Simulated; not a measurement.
# KF (P6_3/mmc, relaxed from the wurtzite prototype): testing the settings of Wannier runs

Which of these Wannier inputs for KF (P6_3/mmc, relaxed from the wurtzite prototype) end well? Each is run as it stands.

Computed with an electronic-structure code (plane waves, PAW; the settings change from run to run, as each input shows, unless a step's input says otherwise).

### Step 1. Starting point

The structure is hexagonal, space group P6_3/mmc (No. 194). Conventional cell: a = 4.485 Å, b = 4.485 Å, c = 5.271 Å, α = 90.00°, β = 90.00°, γ = 120.00°. K (site symmetry -6m2) is surrounded by 5 F at 2.59 to 2.64 Å. F (site symmetry -6m2) is surrounded by 5 K at 2.59 to 2.64 Å.

Structure file:

```cif
data_structure
_symmetry_space_group_name_H-M 'P 1'
_symmetry_Int_Tables_number 1
_cell_length_a 4.4850
_cell_length_b 4.4850
_cell_length_c 5.2713
_cell_angle_alpha 90.000
_cell_angle_beta 90.000
_cell_angle_gamma 120.000
_cell_volume 91.83
loop_
_atom_site_label
_atom_site_type_symbol
_atom_site_fract_x
_atom_site_fract_y
_atom_site_fract_z
_atom_site_occupancy
K1 K 0.33333 0.66667 0.93750 1
K2 K 0.66667 0.33333 0.43750 1
F1 F 0.33333 0.66667 0.43750 1
F2 F 0.66667 0.33333 0.93750 1
```

The cell was relaxed beforehand with r2SCAN; those runs aren't shown.

### Step 2. Input 1

File input.yaml:

```yaml
crystal:
  lattice:
    - [4.4850022171, 0.0, 0.0]
    - [-2.2425011086, 3.8841258561, 0.0]
    - [0.0, 0.0, 5.2712956397]
  atoms:
    - { symbol: K, position: [0.3333333333, 0.6666666667, -0.0625] }
    - { symbol: K, position: [0.6666666667, 0.3333333333, 0.4375] }
    - { symbol: F, position: [0.3333333333, 0.6666666667, 0.4375] }
    - { symbol: F, position: [0.6666666667, 0.3333333333, 0.9375] }
kpoints:
  mp_grid: { grid: [6, 6, 4] }
  band_path:
    path:
      - [[0.0, 0.0, 0.0], [0.5, 8.835728272708e-18, 0.0], [0.3333333333333, 0.3333333333333, 0.0], [0.0, 0.0, 0.0], [0.0, 0.0, 0.5], [0.5, 8.835728272708e-18, 0.5], [0.3333333333333, 0.3333333333333, 0.5], [0.0, 0.0, 0.5]]
      - [[0.5, 8.835728272708e-18, 0.5], [0.5, 8.835728272708e-18, 0.0]]
      - [[0.3333333333333, 0.3333333333333, 0.5], [0.3333333333333, 0.3333333333333, 0.0]]
    npoints: 10
hamiltonian:
  xc: pbe
scf:
  occupations: { method: fixed }
  n_extra_bands: 8
output:
  forces: false
  stress: false
  eigenvalues: true
  wannier:
    kmesh: [7, 7, 7]
    projections: [{ species: K, l: s, shell: 4 }, { species: F, l: p, shell: 2 }]
    minimise: true
    write_hr: true
    conv_tol: 1.0e-08
    max_iter: 1000
    disentanglement: { window: [-9.79, 17.6], frozen_window: [-6.79, 6.4] }
```

Command:

```sh
$ dft run input.yaml --threads 4 --pin off --max-ram 3686MiB --backend cpu --events-out ev --progress --plain --runs-dir out
```

Standard output:

```text
Warning: RAYON_NUM_THREADS=4 ignored (pool sized by the plan → 4); use --threads N
scf.n_extra_bands = 8 over 16 filled bands (N_el = 32.0): the run solves 24 bands
Engine: dft, aarch64-unknown-linux-gnu
Pseudopotentials: kind: paw
Pseudopotential: K, paw, valence charge 9, recommended cutoff 420 eV (normal), K.paw
Pseudopotential: F, paw, valence charge 7, recommended cutoff 420 eV (normal), F.paw
Functional definition: PBE
  parameter kappa = 0.804
  parameter beta = 0.06672455060314922
  exchange = pbe_x(kappa = kappa, mu = beta*pi^2/3)
  correlation = pbe_c(beta = beta)
Crystal: 4 atoms, lattice volume = 91.828 Å³
Basis set: ecut = 420 eV, 1835 PW (Γ)
Bands: 24, of which v1, the nominal top of the filled ones, is band 16 counted from 1 (15 counted from 0)
Symmetry: 24 space group operations
Space group: P63/mmc (ITA 194), of the structure as read, at distance tolerance 4.5e-5 Å
k-points: 21 of 144
Non-local potential: K, projectors of the file, l = 0: 3, l = 1: 2, l = 2: 2
Non-local potential: F, projectors of the file, l = 0: 2, l = 1: 2, l = 2: 1
PAW form: soft (Blöchl's): semilocal exchange-correlation on the pseudo side does not see the compensation charge
PAW one-centre angular grid: K, 110 points (default); XC on 64 Gauss nodes
PAW one-centre angular grid: F, 110 points (default); XC on 64 Gauss nodes
Initial density: superposition of atomic densities (neutral atoms: chi_scale 0, normalization atom), corrected by the library's trained network
Initial wavefunctions: pseudopotential atomic-orbital guess
Functional: x = pbe(κ = 0.804, μ = 0.2195149727645171), c = pbe(β = 0.06672455060314922)
SCF iter   1: F=—  HF=-4697.447461 eV  |F-HF|=—  |Δ(HF+E_count)|=         —  Δρ=6.94e-4  dr2=5.12e-4  ethr=1.77e-3  ⟨swp⟩=4.8  Hψ=2047  notcnv=0  defer=117
preconditioner: auto → Resta (q_TF=auto, 2.289 Å⁻¹)  ε∞=2.4  [insulator: Δε(μ)=5.373 eV  Ē_g=17.130 eV  n_scr=20 (ndim 8)  ℏωp=20.5 eV  f_vac=0.265  ε∞_Penn≈2.4]
SCF iter   2: F=—  HF=-4697.447178 eV  |F-HF|=—  |Δ(HF+E_count)|=   2.83e-4  Δρ=5.77e-4  dr2=1.84e-4  ethr=1.60e-6  ⟨swp⟩=2.5  Hψ=1058  notcnv=0  defer=126
SCF iter   3: F=—  HF=-4697.447395 eV  |F-HF|=—  |Δ(HF+E_count)|=   2.17e-4  Δρ=1.90e-4  dr2=4.58e-5  ethr=5.76e-7  ⟨swp⟩=2.0  Hψ=615  notcnv=0  defer=123
SCF iter   4: F=—  HF=-4697.447636 eV  |F-HF|=—  |Δ(HF+E_count)|=   2.40e-4  Δρ=7.41e-5  dr2=6.98e-6  ethr=1.43e-7  ⟨swp⟩=2.6  Hψ=740  notcnv=0  defer=124
SCF iter   5: F=—  HF=-4697.447642 eV  |F-HF|=—  |Δ(HF+E_count)|=   6.47e-6  Δρ=4.29e-5  dr2=1.20e-6  ethr=2.18e-8  ⟨swp⟩=2.0  Hψ=699  notcnv=0  defer=124
SCF iter   6: F=-4697.447643 eV  HF=-4697.447643 eV  |F-HF|=3.94e-9  |Δ(HF+E_count)|=   1.93e-7  Δρ=2.46e-6  dr2=5.46e-9  ethr=3.13e-10  ⟨swp⟩=6.7  Hψ=2700  notcnv=0
SCF 1 converged in 6 iterations: F = -4697.447643 eV  dr2 = 5.46e-9
NSCF: frozen V_eff on 93 k-points
NSCF: frozen V_eff on 36 k-points
the Wannier pass solved 36 of the 343 points of its mesh, and has the states at the others by symmetry: states obtained by the crystal's operations at points that were solved too leave a residual of 3.57e-13 eV (read by the count's bands and the next), within 4.76e-6 eV
NSCF: frozen V_eff on 36 k-points
the Wannier pass solved 36 of the 343 points of its mesh, and has the states at the others by symmetry: states obtained by the crystal's operations at points that were solved too leave a residual of 3.19e-13 eV (read by the count's bands and the next), within 4.76e-6 eV
NSCF: frozen V_eff on 36 k-points
the Wannier pass solved 36 of the 343 points of its mesh, and has the states at the others by symmetry: states obtained by the crystal's operations at points that were solved too leave a residual of 3.22e-13 eV (read by the count's bands and the next), within 4.76e-6 eV
SCF converged after 6 iterations
Free energy (F): -4697.447643 eV
Harris-Foulkes:  -4697.447643 eV  (|F-HF|=3.94e-9)
Internal energy: -4697.447643 eV  (E = F + TS)
E sigma→0 (E₀):  -4697.447643 eV
Fermi energy:    0.214358 eV
--- Per-component energies (eV) ---
  E_band       = -291.619598
  E_kinetic    = 924.659299
  E_local      = -2610.784299  (includes V_loc(G=0)·N_el)
  E_nonlocal   = 171.953050
  E_hartree    = 975.023468
  E_xc         = -432.849025
  E_vxc        = -538.055591  (∫ρ·V_xc dr)
  E_paw        = -1964.409283  (= ΣΔE_a)
  E_vpaw       = -189.442423  (= ΣTr[D̂ρ^β])
  E_aug_tail   = 0.004105  (compensation charges beyond the density's cutoff)
  E_ewald      = -1761.044957
  E_smearing   = -0.000000  (= −TS)
  E_closure    = 0.000000  (closes the sum)
  Σ components = -4697.447643   (vs F -4697.447643, Δ=0.00e0)
--- Band table (eV; the first three rows and the last of 21) ---
  k-point 0: bands = ["-25.9615", "-25.8476", "-18.4725", "-18.4478", "-9.7347", "-9.5144", "-9.5144", "-9.3294", "-9.3294", "-9.2187", "-0.1000", "-0.1000", "-0.0912", "-0.0912", "0.0582", "0.2144", "5.5968", "10.1076", "10.7090", "10.7090", "11.1505", "11.1505", "11.3958", "12.1517"]
  k-point 1: bands = ["-25.9434", "-25.8628", "-18.4839", "-18.4660", "-9.5919", "-9.4867", "-9.4867", "-9.3558", "-9.3558", "-9.2219", "-0.1133", "-0.1130", "-0.1130", "-0.1061", "-0.1061", "-0.0340", "6.0641", "8.7866", "10.7689", "10.7689", "11.7035", "11.7035", "11.8077", "11.8077"]
  k-point 2: bands = ["-25.9017", "-25.9017", "-18.4896", "-18.4896", "-9.4205", "-9.4205", "-9.4205", "-9.4205", "-9.3359", "-9.3359", "-0.2743", "-0.2743", "-0.1236", "-0.1236", "-0.1236", "-0.1236", "7.2152", "7.2152", "11.1319", "11.1319", "11.1319", "11.1319", "12.9425", "12.9425"]
  k-point 20: bands = ["-25.8843", "-25.8843", "-18.5507", "-18.5507", "-9.5155", "-9.5155", "-9.4128", "-9.4128", "-9.2275", "-9.2275", "-0.4189", "-0.4189", "-0.0867", "-0.0867", "0.0491", "0.0491", "8.1664", "8.1664", "10.5889", "10.5889", "11.7291", "11.7291", "11.7408", "11.7408"]
Wannier search: line search 1 of at most 1000: gauge-dependent spread (as the search counts it) 0.0707880 Å², largest recent change 2.3e-2 Å² and fall left 8.7e-7 Å² against conv_tol 1.0e-8 Å², 0 stops escaped
```

Wall time 17 s (4 threads of Arm Neoverse V1, shared host); peak memory 0.74 GiB.

The windows are typed on the program's own energy scale, on which the last band filled by count tops at 0.21 eV.

The head of wannier.spreads.toml:

```toml
omega_i_ang2 = 10.680240263708242
omega_d_ang2 = 0.00026556428802438286
omega_od_ang2 = 0.07051829465070825
omega_total_ang2 = 10.751024122646974
least_projectability = -2.4997179818388844e-16
b_vectors_match_mmn = true
n_iter = 7
converged = true
rejected_fitted_steps = 0
dis_converged = true
dis_n_iter = 65
dis_n_moved = 2
dis_level_miss = 0.0005683620032858747
```

The functions (centres in Å, on-site energies from the top of the filled bands):

| n | x | y | z | spread (Å²) | on-site (eV) | nearest atoms | distance (Å) |
| --- | --- | --- | --- | --- | --- | --- | --- |
| 1 | 0.000 | 0.000 | 0.988 | 3.203 | 8.009 | 12 atoms | 2.91 |
| 2 | 0.000 | 0.000 | 3.624 | 3.203 | 8.009 | 12 atoms | 2.91 |
| 3 | 0.000 | 2.589 | 2.306 | 0.737 | -0.264 | F3 | 0.00 |
| 4 | 0.000 | 2.572 | 2.306 | 0.718 | -0.232 | F3 | 0.02 |
| 5 | 0.000 | 2.606 | 2.306 | 0.718 | -0.232 | F3 | 0.02 |
| 6 | 2.243 | 1.295 | 4.942 | 0.737 | -0.264 | F4 | 0.00 |
| 7 | 2.243 | 1.312 | 4.942 | 0.718 | -0.232 | F4 | 0.02 |
| 8 | 2.243 | 1.278 | 4.942 | 0.718 | -0.232 | F4 | 0.02 |

Along the path each interpolated band stays within 0.00, 0.00, 0.00, 0.00, 0.00, 0.00, 0.42, 0.90 eV of the nearest computed level, from the lowest band up; bands outside the frozen window needn't match, and between the mesh's points a coarse mesh lets the others stray too.

The least projectability is 0.00: some state is hardly reached by the trial orbitals.

### Step 3. Input 2

input.yaml: that of step 2 with these lines changed.

```diff
@@ -28,4 +28,4 @@
   wannier:
-    kmesh: [7, 7, 7]
-    projections: [{ species: K, l: s, shell: 4 }, { species: F, l: p, shell: 2 }]
+    kmesh: [6, 6, 4]
+    projections: [{ species: F, l: s, shell: 2 }, { species: F, l: p, shell: 2 }]
     minimise: true
@@ -34,2 +34,2 @@
     max_iter: 1000
-    disentanglement: { window: [-9.79, 17.6], frozen_window: [-6.79, 6.4] }
+    disentanglement: { window: [-12.24, 15.42], frozen_window: [-2.94, 9.26] }
```

Command:

```sh
$ dft run input.yaml --threads 4 --pin off --max-ram 3686MiB --backend cpu --events-out ev --progress --plain --runs-dir out
```

Standard output:

```text
Warning: RAYON_NUM_THREADS=4 ignored (pool sized by the plan → 4); use --threads N
scf.n_extra_bands = 8 over 16 filled bands (N_el = 32.0): the run solves 24 bands
[... 9 set-up lines as earlier in the session ...]
Crystal: 4 atoms, lattice volume = 91.828 Å³
Basis set: ecut = 420 eV, 1835 PW (Γ)
Bands: 24, of which v1, the nominal top of the filled ones, is band 16 counted from 1 (15 counted from 0)
[... 2 set-up lines as earlier in the session ...]
k-points: 21 of 144
[... 8 set-up lines as earlier in the session ...]
SCF iter   1: F=—  HF=-4697.447461 eV  |F-HF|=—  |Δ(HF+E_count)|=         —  Δρ=6.94e-4  dr2=5.12e-4  ethr=1.77e-3  ⟨swp⟩=4.8  Hψ=2047  notcnv=0  defer=117
preconditioner: auto → Resta (q_TF=auto, 2.289 Å⁻¹)  ε∞=2.4  [insulator: Δε(μ)=5.373 eV  Ē_g=17.130 eV  n_scr=20 (ndim 8)  ℏωp=20.5 eV  f_vac=0.265  ε∞_Penn≈2.4]
SCF iter   2: F=—  HF=-4697.447178 eV  |F-HF|=—  |Δ(HF+E_count)|=   2.83e-4  Δρ=5.77e-4  dr2=1.84e-4  ethr=1.60e-6  ⟨swp⟩=2.5  Hψ=1058  notcnv=0  defer=126
SCF iter   3: F=—  HF=-4697.447395 eV  |F-HF|=—  |Δ(HF+E_count)|=   2.17e-4  Δρ=1.90e-4  dr2=4.58e-5  ethr=5.76e-7  ⟨swp⟩=2.0  Hψ=615  notcnv=0  defer=123
SCF iter   4: F=—  HF=-4697.447636 eV  |F-HF|=—  |Δ(HF+E_count)|=   2.40e-4  Δρ=7.41e-5  dr2=6.98e-6  ethr=1.43e-7  ⟨swp⟩=2.6  Hψ=740  notcnv=0  defer=124
SCF iter   5: F=—  HF=-4697.447642 eV  |F-HF|=—  |Δ(HF+E_count)|=   6.47e-6  Δρ=4.29e-5  dr2=1.20e-6  ethr=2.18e-8  ⟨swp⟩=2.0  Hψ=699  notcnv=0  defer=124
SCF iter   6: F=-4697.447643 eV  HF=-4697.447643 eV  |F-HF|=3.94e-9  |Δ(HF+E_count)|=   1.93e-7  Δρ=2.46e-6  dr2=5.46e-9  ethr=3.13e-10  ⟨swp⟩=6.7  Hψ=2700  notcnv=0
SCF 1 converged in 6 iterations: F = -4697.447643 eV  dr2 = 5.46e-9
NSCF: frozen V_eff on 93 k-points
NSCF: frozen V_eff on 25 k-points
the Wannier pass solved 25 of the 144 points of its mesh, and has the states at the others by symmetry: states obtained by the crystal's operations at points that were solved too leave a residual of 3.17e-13 eV (read by the count's bands and the next), within 5.56e-6 eV
NSCF: frozen V_eff on 25 k-points
the Wannier pass solved 25 of the 144 points of its mesh, and has the states at the others by symmetry: states obtained by the crystal's operations at points that were solved too leave a residual of 4.94e-13 eV (read by the count's bands and the next), within 5.56e-6 eV
NSCF: frozen V_eff on 25 k-points
the Wannier pass solved 25 of the 144 points of its mesh, and has the states at the others by symmetry: states obtained by the crystal's operations at points that were solved too leave a residual of 3.27e-13 eV (read by the count's bands and the next), within 5.56e-6 eV
SCF converged after 6 iterations
Free energy (F): -4697.447643 eV
Harris-Foulkes:  -4697.447643 eV  (|F-HF|=3.94e-9)
Internal energy: -4697.447643 eV  (E = F + TS)
E sigma→0 (E₀):  -4697.447643 eV
Fermi energy:    0.214358 eV
--- Per-component energies (eV) ---
  E_band       = -291.619598
  E_kinetic    = 924.659299
  E_local      = -2610.784299  (includes V_loc(G=0)·N_el)
  E_nonlocal   = 171.953050
  E_hartree    = 975.023468
  E_xc         = -432.849025
  E_vxc        = -538.055591  (∫ρ·V_xc dr)
  E_paw        = -1964.409283  (= ΣΔE_a)
  E_vpaw       = -189.442423  (= ΣTr[D̂ρ^β])
  E_aug_tail   = 0.004105  (compensation charges beyond the density's cutoff)
  E_ewald      = -1761.044957
  E_smearing   = -0.000000  (= −TS)
  E_closure    = 0.000000  (closes the sum)
  Σ components = -4697.447643   (vs F -4697.447643, Δ=0.00e0)
--- Band table (eV; the first three rows and the last of 21) ---
  k-point 0: bands = ["-25.9615", "-25.8476", "-18.4725", "-18.4478", "-9.7347", "-9.5144", "-9.5144", "-9.3294", "-9.3294", "-9.2187", "-0.1000", "-0.1000", "-0.0912", "-0.0912", "0.0582", "0.2144", "5.5968", "10.1076", "10.7090", "10.7090", "11.1505", "11.1505", "11.3958", "12.1517"]
  k-point 1: bands = ["-25.9434", "-25.8628", "-18.4839", "-18.4660", "-9.5919", "-9.4867", "-9.4867", "-9.3558", "-9.3558", "-9.2219", "-0.1133", "-0.1130", "-0.1130", "-0.1061", "-0.1061", "-0.0340", "6.0641", "8.7866", "10.7689", "10.7689", "11.7035", "11.7035", "11.8077", "11.8077"]
  k-point 2: bands = ["-25.9017", "-25.9017", "-18.4896", "-18.4896", "-9.4205", "-9.4205", "-9.4205", "-9.4205", "-9.3359", "-9.3359", "-0.2743", "-0.2743", "-0.1236", "-0.1236", "-0.1236", "-0.1236", "7.2152", "7.2152", "11.1319", "11.1319", "11.1319", "11.1319", "12.9425", "12.9425"]
  k-point 20: bands = ["-25.8843", "-25.8843", "-18.5507", "-18.5507", "-9.5155", "-9.5155", "-9.4128", "-9.4128", "-9.2275", "-9.2275", "-0.4189", "-0.4189", "-0.0867", "-0.0867", "0.0491", "0.0491", "8.1664", "8.1664", "10.5889", "10.5889", "11.7291", "11.7291", "11.7408", "11.7408"]
Wannier search: line search 1 of at most 1000: gauge-dependent spread (as the search counts it) 0.3022156 Å², largest recent change 8.4e-2 Å² and fall left 3.4e-5 Å² against conv_tol 1.0e-8 Å², 0 stops escaped
```

Wall time 8.7 s (4 threads of Arm Neoverse V1, shared host); peak memory 0.46 GiB.

The windows are typed on the program's own energy scale, on which the last band filled by count tops at 0.21 eV.

The head of wannier.spreads.toml:

```toml
omega_i_ang2 = 13.28352334360278
omega_d_ang2 = 0.00008927240438008651
omega_od_ang2 = 0.3020724780019098
omega_total_ang2 = 13.58568509400907
least_projectability = -7.259177203424006e-16
b_vectors_match_mmn = true
n_iter = 8
converged = true
rejected_fitted_steps = 0
dis_converged = true
dis_n_iter = 37
dis_n_moved = 2
dis_level_miss = 0.003004577651113809
```

The functions (centres in Å, on-site energies from the top of the filled bands):

| n | x | y | z | spread (Å²) | on-site (eV) | nearest atoms | distance (Å) |
| --- | --- | --- | --- | --- | --- | --- | --- |
| 1 | 0.000 | 0.000 | 0.988 | 4.622 | 7.685 | 12 atoms | 2.91 |
| 2 | 0.000 | 0.000 | 3.624 | 4.622 | 7.685 | 12 atoms | 2.91 |
| 3 | 0.000 | 2.589 | 2.306 | 0.735 | -0.268 | F3 | 0.00 |
| 4 | 0.000 | 2.572 | 2.306 | 0.718 | -0.230 | F3 | 0.02 |
| 5 | 0.000 | 2.607 | 2.306 | 0.718 | -0.230 | F3 | 0.02 |
| 6 | 2.243 | 1.295 | 4.942 | 0.735 | -0.268 | F4 | 0.00 |
| 7 | 2.243 | 1.312 | 4.942 | 0.718 | -0.230 | F4 | 0.02 |
| 8 | 2.243 | 1.277 | 4.942 | 0.718 | -0.230 | F4 | 0.02 |

Along the path each interpolated band stays within 0.00, 0.00, 0.00, 0.00, 0.00, 0.00, 0.15, 0.54 eV of the nearest computed level, from the lowest band up; bands outside the frozen window needn't match, and between the mesh's points a coarse mesh lets the others stray too.

The least projectability is 0.00: some state is hardly reached by the trial orbitals.

[end of part 1 of 2]
